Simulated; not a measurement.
# ZrTiO4: what a guessed cell relaxes into, part 2 of 2

Aim: relax a trial structure of ZrTiO4 and see where it ends.

DFT PBE, scalar-relativistic, plane waves, PAW. Earlier steps stand in the parts before.

**4. Full relaxation**

The end of the coarse run is made exact in the group found at a tolerance of 0.06 Å and reduced to its primitive cell. The moments had died out, so spin is switched off.

input.yaml reads:

```yaml
crystal:
  lattice:
    - [3.5226065009, 0.0, 0.0]
    - [0.0, 3.5226065009, 0.0]
    - [0.0, 0.0, 4.9873066305]
  atoms:
    - { symbol: Zr, position: [0.5, 0.5, 0.5] }
    - { symbol: Ti, position: [0.0, 0.0, 0.0] }
    - { symbol: O, position: [0.5, 0.0, 0.7591550523] }
    - { symbol: O, position: [0.0, 0.5, 0.2408449477] }
    - { symbol: O, position: [0.5, 0.0, 0.2408449477] }
    - { symbol: O, position: [0.0, 0.5, 0.7591550523] }
basis:
  ecutwfc: 420
kpoints:
  mp_grid: { grid: [8, 8, 6] }
hamiltonian:
  xc: pbe
scf:
  occupations: { method: gaussian, width: 0.02 }
output:
  forces: true
  stress: true
  eigenvalues: true
relax:
  adjacent_minimum: "off"
  f_tol: 0.01
  max_steps: 80
  cell: { stress_tol: 0.05 }
```

The run is started by

```bash
> dft run input.yaml --threads 1 --pin off --max-ram 2560MiB --backend cpu --events-out ev --progress --plain --runs-dir out
```

Standard output (excerpt; [...] marks lines left out):

```text
Warning: RAYON_NUM_THREADS=1 ignored (pool sized by the plan → 1); use --threads N
[...]
Pseudopotentials: kind: paw
Pseudopotential: Zr, paw, valence charge 12, recommended cutoff 420 eV (normal), Zr.paw
Pseudopotential: Ti, paw, valence charge 12, recommended cutoff 420 eV (normal), Ti.paw
Pseudopotential: O, paw, valence charge 6, recommended cutoff 420 eV (normal), O.paw
Functional definition: PBE
[...]
Crystal: 6 atoms, lattice volume = 61.886 Å³
Basis set: ecut = 420 eV, 1229 PW (Γ), exchange–correlation on 48×48×72 points (8 copies of the dense FFT grid, shifted against one another)
Bands: 30, of which v1, the nominal top of the filled ones, is band 24 counted from 1 (23 counted from 0)
Symmetry: 16 space group operations
Space group: P4/mmm (ITA 123), of the structure as read, at distance tolerance 4.0e-5 Å
k-points: 60 of 384
[...]
  P = ⅓ Tr σ = -0.0089 GPa (-0.089 kbar)
--- Band table (eV; the first three rows and the last of 60) ---
[...]
--- Relaxed structure (2 steps of the walk, 2 accepted, 1 SCFs on fresh bases) ---
  F+E_penalty+E_count = -8961.40280590 eV   max|allowed force component| = 2.180e-4 eV/Å   (the final SCF, on the basis selected at the relaxed cell)
  cell:  # Å, volume = 61.8731 Å³
    - [3.5223913255750015, -4.287918428334487e-35, 2.1439592141672435e-35]
    - [-4.287918428334487e-35, 3.5223913255750015, -1.0719796070836218e-35]
    - [3.035417666323499e-35, -1.5177088331617495e-35, 4.9868552974966525]
  atoms:
    - { symbol: Zr, position: [0.5, 0.5, 0.49999999999999994] }
    - { symbol: Ti, position: [-6.229069641966313e-37, 2.6696012751284197e-36, 4.52900672318401e-22] }
    - { symbol: O, position: [0.5, -3.3103055811592414e-36, 0.7591778093540136] }
    - { symbol: O, position: [-3.185724188319914e-36, 0.5, 0.2408221906459864] }
    - { symbol: O, position: [0.5, -4.3781460912106074e-36, 0.2408221906459864] }
    - { symbol: O, position: [2.153478361936926e-36, 0.5, 0.7591778093540136] }
```

Run time: 25 s. Hardware: 1 thread of Intel Xeon Platinum 8259CL at 2.50GHz (Skylake/Cascade Lake), shared host; peak memory 0.47 GiB.

Relaxation path:

```csv
step,E - E(step 1) (eV/cell),largest force component (eV/Å),pressure (GPa),volume (Å³)
1,0.0000,0.0029,-0.06,61.89
2,-0.0001,0.0002,-0.01,61.87
3,0.0000,0.0002,-0.01,61.87
```

Step 1 is the start. Step 3 repeats the geometry before it on a plane-wave basis chosen anew for that cell, so its energy need not be comparable with the rows above.

|  | before | after | change |
| --- | --- | --- | --- |
| a (Å) | 3.523 | 3.522 | 0.0 % |
| b (Å) | 3.523 | 3.522 | 0.0 % |
| c (Å) | 4.987 | 4.987 | 0.0 % |
| volume (Å³/atom) | 10.31 | 10.31 | 0.0 % |
| shortest distance (Å) | 2.132 | 2.132 | 0.0 % |
| space group (0.01 Å) | P4/mmm | P4/mmm | same |

Forces and stress were held to the start's 16 operations: a distortion of lower symmetry was not tested.

**5. Summary of results**

The summary covers parts 1 to 2. Changes of volume or cell count from the first structure of part 1.

```
                                                              quantity                                                                      value
                                symmetry at the end (tolerance 0.02 Å)                                               space group P4/mmm (No. 123)
                                                     conventional cell  a = 3.522 Å, b = 3.522 Å, c = 4.987 Å, α = 90.00°, β = 90.00°, γ = 90.00°
                                                                volume                                                              10.31 Å³/atom
energy over the elements (uncorrected; H, N, O, F and Cl as molecules)                                                              -3.00 eV/atom
                                                       gap on the mesh                                                                    1.37 eV
```

The space group P4/mmm (No. 123) is kept, and the volume per atom shrinks by 8.2 % from the first guess. A negative formation energy is needed for stability but isn't enough; other structures and compounds were not set against it here. No finished test with a distortion of lower symmetry is shown, so the end may be a saddle point. Other magnetic orders were not searched.
